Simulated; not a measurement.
**AlHBr (SMILES [AlH][Br]): UHSE06/STO-3G**

What is the electronic atomisation energy of AlHBr at UHSE06/STO-3G? 

The results are computed with an electronic-structure code.

59 further runs of the same task are left out: 10 that didn't finish, 49 set aside as unsound or not needed.

### 1 The molecule

AlHBr: 3 atoms, total charge 0, spin state doublet. As SMILES, `[AlH][Br]`. Geometry: relaxed at PBE0-D4/def2-TZVP.

Bond lengths: Al1–Br2 2.275 Å, Al1–H3 1.602 Å. Angles: Br2–Al1–H3 115.7°.

### 2 A single-point energy at UHSE06/STO-3G

in.yaml

```yaml
crystal:
  periodic: [false, false, false]
  atoms:
    - {symbol: Al, position_ang: [-0.296700, -0.628000, -0.239100]}
    - {symbol: Br, position_ang: [1.584500, 0.008600, 0.871100]}
    - {symbol: H, position_ang: [-1.298900, 0.554600, -0.645300]}
basis:
  gaussian: {orbitals: STO-3G}
magnetization: {spin_polarized: true, initial_magnetization: 1}
hamiltonian: {xc: hse06}
accuracy: high
```

Launch:

```bash
$ dft run in.yaml --threads 1 --pin off --max-ram 2610MiB --events-out events.jsonl --progress --plain --runs-dir runs
```

Output:

```text
Warning: RAYON_NUM_THREADS=1 ignored (pool sized by the plan → 1); use --threads N
Functional definition: HSE06
  name "HSE06"
  parameter a = 0.25
  parameter omega = 0.11/bohr
  exchange = pbe_x - a*pbe_x_sr(omega) + a*exact_x_sr(omega)
  correlation = pbe_c
390 factors; integrals over basis functions are off by at most 1.2e-8 eV
53 factors; integrals over basis functions are off by at most 1.6e-9 eV
mean field evaluation 1: about -75802.7257 eV, gradient 1.2e1 eV
mean field evaluation 2: about -75802.6089 eV, gradient 1.3e1 eV
mean field evaluation 4: about -75804.2667 eV, gradient 3.1e-1 eV
mean field evaluation 8: about -75804.2608 eV, gradient 2.2e-3 eV
mean field evaluation 16: about -75804.2608 eV, gradient 2.0e-8 eV
mean field -75804.26082724 eV, -2785.7552034275 hartree, gradient 2.0e-8 eV, S^2 0.752970; 0 other end points of the search recorded, 0 dependent functions left out
reference -75804.26082890 eV, -2785.7552034886 hartree; 25, 24 occupied and 3, 4 virtual orbitals, 390 factors
Total energy: -75804.26082890 eV, -2785.7552034886 hartree
```

Run time: 2.5 s. Hardware: 1 thread of Arm Neoverse V1, shared host; peak memory 0.14 GiB.

### 3 The Al atom, same level

molecule.yaml

```yaml
crystal:
  periodic: [false, false, false]
  atoms:
    - {symbol: Al, position_ang: [0.000000, 0.000000, 0.000000]}
basis:
  gaussian: {orbitals: STO-3G}
magnetization: {spin_polarized: true, initial_magnetization: 1}
hamiltonian: {xc: hse06}
accuracy: high
```

Run the same way, it converges to -239.20137 Eh (log not shown).

### 4 The Br atom, same level

run.yaml

```yaml
crystal:
  periodic: [false, false, false]
  atoms:
    - {symbol: Br, position_ang: [0.000000, 0.000000, 0.000000]}
basis:
  gaussian:
    orbitals: STO-3G
magnetization:
  spin_polarized: true
  initial_magnetization: 1
hamiltonian:
  xc: hse06
accuracy: high
```

Run the same way, it converges to -2545.72907 Eh (log not shown).

### 5 The H atom, same level

molecule.yaml

```yaml
crystal:
  periodic: [false, false, false]
  atoms:
    - symbol: H
      position_ang: [0.000000, 0.000000, 0.000000]
basis:
  gaussian: {orbitals: STO-3G}
magnetization: {spin_polarized: true, initial_magnetization: 1}
hamiltonian: {xc: {name: HSE06}}
accuracy: high
```

Run the same way, it converges to -0.46620 Eh (log not shown).

### 6 What came out

At UHSE06/STO-3G:

| quantity | value |
| --- | --- |
| molecule: total energy | -2785.75520 Eh |
| molecule: ⟨S²⟩ | 0.753 |
| Al atom: total energy | -239.20137 Eh |
| Al atom: ⟨S²⟩ | 0.750 |
| Br atom: total energy | -2545.72907 Eh |
| Br atom: ⟨S²⟩ | 0.750 |
| H atom: total energy | -0.46620 Eh |
| H atom: ⟨S²⟩ | 0.750 |
| electronic atomisation energy | 9.757 eV |

**Reading.** Taking the molecule apart into free atoms costs 9.76 eV (225 kcal/mol), before zero-point energy and without spin-orbit coupling. In a minimal basis such a difference can be off by several eV, whatever the method.
